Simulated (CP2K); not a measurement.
**CH3InS (SMILES [CH2]1[S][InH]1) at GFN1-xTB**

Aim: the energy difference between two shapes of CH3InS at GFN1-xTB, from 2 runs. 

The results are computed with CP2K 2026.2.

1 further run of the same task is left out (set aside as unsound or not needed).

## Step 1: The molecule

CH3InS: 6 atoms, total charge 0, spin state singlet. SMILES: `[CH2]1[S][InH]1`. Geometry: a GFN2-xTB relaxation, a rough one for these elements and not checked as a minimum.

Bond lengths: C1–In3 2.170 Å, S2–In3 2.365 Å, C1–H4 1.085 Å, C1–H5 1.085 Å, In3–H6 1.756 Å. Angles: C1–In3–S2 52.0°, C1–In3–H6 157.0°, S2–In3–H6 151.0°, In3–C1–H4 122.7°, In3–C1–H5 122.8°, H4–C1–H5 112.6°. A long bond or contact: C1–S2 1.995 Å.

## Step 2: Energy and forces at GFN1-xTB

The input, qs.inp:

```
&GLOBAL
   PROJECT_NAME qs
   RUN_TYPE ENERGY_FORCE
   PRINT_LEVEL MEDIUM
&END

&FORCE_EVAL
   METHOD QUICKSTEP
   &DFT
      CHARGE 0
      MULTIPLICITY 1
      &QS
         METHOD XTB
         EPS_DEFAULT 1.0E-10
         &XTB
            GFN_TYPE TBLITE
            &TBLITE
               METHOD GFN1
            &END
            CHECK_ATOMIC_CHARGES F
         &END
      &END
      &POISSON
         PERIODIC NONE
         POISSON_SOLVER ANALYTIC
      &END
      &SCF
         SCF_GUESS ATOMIC
         EPS_SCF 1.0E-06
         MAX_SCF 150
         ADDED_MOS 8
         &DIAGONALIZATION
            ALGORITHM STANDARD
         &END
         &MIXING
            METHOD DIRECT_P_MIXING
            ALPHA 0.4
         &END
      &END
      &PRINT
         &MOMENTS
            PERIODIC F
            REFERENCE COM
            MAX_MOMENT 1
         &END
         &MO ON
            ENERGIES T
            OCCUPATION_NUMBERS T
            NDIGITS 6
            &EACH
               QS_SCF 0
            &END
            ADD_LAST NUMERIC
         &END
         &HIRSHFELD OFF
         &END
      &END
   &END
   &SUBSYS
      &CELL
         ABC [angstrom] 14.9 15.4 15.3
         PERIODIC NONE
      &END
      &COORD
         UNIT bohr
         C     -0.2767315    -1.4970410    -0.8712960
         S     -2.6167416     1.4257984    -1.3162509
         In     0.9066339     1.6892451     1.4215087
         H      0.5576204    -1.9200751    -2.6952030
         H     -1.3592044    -3.0663074    -0.1162182
         H      2.7884421     3.3683801     3.5774594
      &END
      &TOPOLOGY
         &CENTER_COORDINATES
         &END
      &END
   &END
   &PRINT
      &FORCES ON
      &END
   &END
&END
```

The run is started by

```sh
$ OMP_NUM_THREADS=1 cp2k.psmp -i qs.inp > qs.out 2>&1
```

Log:

```text
CP2K| version string:                                       CP2K version 2026.2
[...]
 GLOBAL| Method name                                                        CP2K
[...]
 GLOBAL| Run type                                                   ENERGY_FORCE
[...]
                             - Atoms:                                          6
[...]
                             - Spherical basis functions:                     28
[...]
 Number of electrons:                                                         16
[...]
  *** SCF run converged in    12 steps ***
[...]
  Fermi energy:                                                -0.24974522032652
[...]
 TB_DIPOLE| Moment [Debye]          2.27099552       0.72976162       2.01184691
 TB_DIPOLE| Derivative [a.u.]       0.00000000       0.00000000       0.00000000
[...]
 ENERGY| Total FORCE_EVAL ( QS ) energy [hartree]             -8.866520908085290
 FORCES| Atomic forces [hartree/bohr]
 FORCES|   Atom     x               y               z               |f|
 FORCES|      1 -1.26862113E-03  8.82504289E-03  3.10860263E-03   9.44214975E-03
 FORCES|      2 -3.77356673E-03 -1.84649902E-03 -3.57691061E-03   5.51757683E-03
 FORCES|      3  9.88504077E-03 -3.09345157E-04  7.28952137E-03   1.22860428E-02
 FORCES|      4 -5.12042889E-04 -2.75312674E-03 -8.76832563E-04   2.93440456E-03
 FORCES|      5  1.55751842E-04 -2.15929215E-03 -1.78207423E-03   2.80403099E-03
 FORCES|      6 -4.48656185E-03 -1.75677983E-03 -4.16230659E-03   6.36712720E-03
 FORCES| Sum     1.02348685E-16  8.15320034E-17  9.02056208E-17
 FORCES| Total atomic force                                       1.58933240E-16
[...]
```

Wall time 0.26 s (1 thread of Arm Neoverse V1, shared host).

## Step 3: The distorted shape, same level

The input, gas.inp:

```
&force_eval
  method QUICKSTEP
  &dft
    &qs
      method XTB
      eps_default 1.0E-10
      &xtb
        gfn_type TBLITE
        &tblite
          method GFN1
        &end tblite
        check_atomic_charges F
      &end xtb
    &end qs
    &poisson
      periodic NONE
      poisson_solver ANALYTIC
    &end poisson
    &scf
      scf_guess ATOMIC
      eps_scf 1.0E-06
      max_scf 150
      added_mos 8
      &diagonalization
        algorithm STANDARD
      &end diagonalization
      &mixing
        method DIRECT_P_MIXING
        alpha 0.4
      &end mixing
    &end scf
    &print
      &moments
        periodic F
        reference COM
        max_moment 1
      &end moments
      &mo ON
        energies T
        occupation_numbers T
        ndigits 6
        &each
          qs_scf 0
        &end each
        add_last NUMERIC
      &end mo
      &hirshfeld OFF
      &end hirshfeld
    &end print
  &end dft
  &subsys
    &cell
      abc 14.9 15.4 15.3
      periodic NONE
    &end cell
    &coord
      UNIT bohr
      C     -0.2768014    -1.4662479    -0.9486066
      S     -2.5838225     1.4303658    -1.3078795
      In     0.8943204     1.6895663     1.3537204
      H      0.6033839    -1.9714341    -2.6861436
      H     -1.2961065    -3.1402694    -0.0492425
      H      2.8086414     3.3649125     3.5611813
    &end coord
    &topology
      &center_coordinates
      &end center_coordinates
    &end topology
  &end subsys
  &print
    &forces ON
    &end forces
  &end print
&end force_eval

&global
  project_name gas
  run_type ENERGY_FORCE
  print_level MEDIUM
&end global
```

The run is started by

```sh
$ OMP_NUM_THREADS=1 cp2k.psmp -i gas.inp > gas.out 2>&1
```

Log:

```text
CP2K| version string:                                       CP2K version 2026.2
[...]
 GLOBAL| Method name                                                        CP2K
[...]
 GLOBAL| Run type                                                   ENERGY_FORCE
[...]
                             - Atoms:                                          6
[...]
                             - Spherical basis functions:                     28
[...]
 Number of electrons:                                                         16
[...]
  *** SCF run converged in    13 steps ***
[...]
  Fermi energy:                                                -0.24957273171222
[...]
 TB_DIPOLE| Moment [Debye]          2.13776970       0.70984448       1.84033367
 TB_DIPOLE| Derivative [a.u.]       0.00000000       0.00000000       0.00000000
[...]
 ENERGY| Total FORCE_EVAL ( QS ) energy [hartree]             -8.862686421245737
 FORCES| Atomic forces [hartree/bohr]
 FORCES|   Atom     x               y               z               |f|
 FORCES|      1 -1.28775192E-02 -1.73120865E-02  3.04193770E-02   3.72944679E-02
 FORCES|      2 -1.87321556E-02 -8.76046723E-04 -1.48125976E-02   2.38971579E-02
 FORCES|      3  2.52879982E-02  4.41945093E-03  2.04119211E-02   3.27972701E-02
 FORCES|      4  2.09199461E-03 -3.81164645E-03 -1.40292447E-02   1.46875729E-02
 FORCES|      5  1.13263085E-02  2.11566668E-02 -1.50109574E-02   2.83058060E-02
 FORCES|      6 -7.09662655E-03 -3.57633803E-03 -6.97849844E-03   1.05759984E-02
 FORCES| Sum     2.16840434E-17  8.71698547E-17 -1.05818132E-16
 FORCES| Total atomic force                                       1.38802948E-16
[...]
```

It took 0.26 s on 1 thread of Arm Neoverse V1, shared host.

## Step 4: What came out

At GFN1-xTB:

| quantity | value |
| --- | --- |
| first shape: total energy | -8.86652 Eh |
| first shape: dipole moment (from atomic charges alone) | 3.12 D |
| first shape: HOMO energy | -9.54 eV |
| first shape: LUMO energy | -5.90 eV |
| first shape: HOMO–LUMO gap | 3.64 eV |
| first shape: largest force on an atom | 0.632 eV/Å |
| distorted shape: total energy | -8.86269 Eh |
| distorted shape: dipole moment (from atomic charges alone) | 2.91 D |
| distorted shape: HOMO energy | -9.49 eV |
| distorted shape: LUMO energy | -5.90 eV |
| distorted shape: HOMO–LUMO gap | 3.59 eV |
| distorted shape: largest force on an atom | 1.918 eV/Å |
| energy change with the atoms displaced | 0.104 eV |

In words: With the atoms displaced the energy rises by 0.10 eV (2.4 kcal/mol). The first shape isn't relaxed at this level, so the change isn't measured from a minimum. The largest force (first shape) is 0.63 eV/Å: the shape isn't a stationary point for this species at this level. The dipole (first shape) comes from point charges on the atoms alone, without atomic dipoles, so it is partial. The dipole (distorted shape) comes from point charges on the atoms alone, without atomic dipoles, so it is partial.
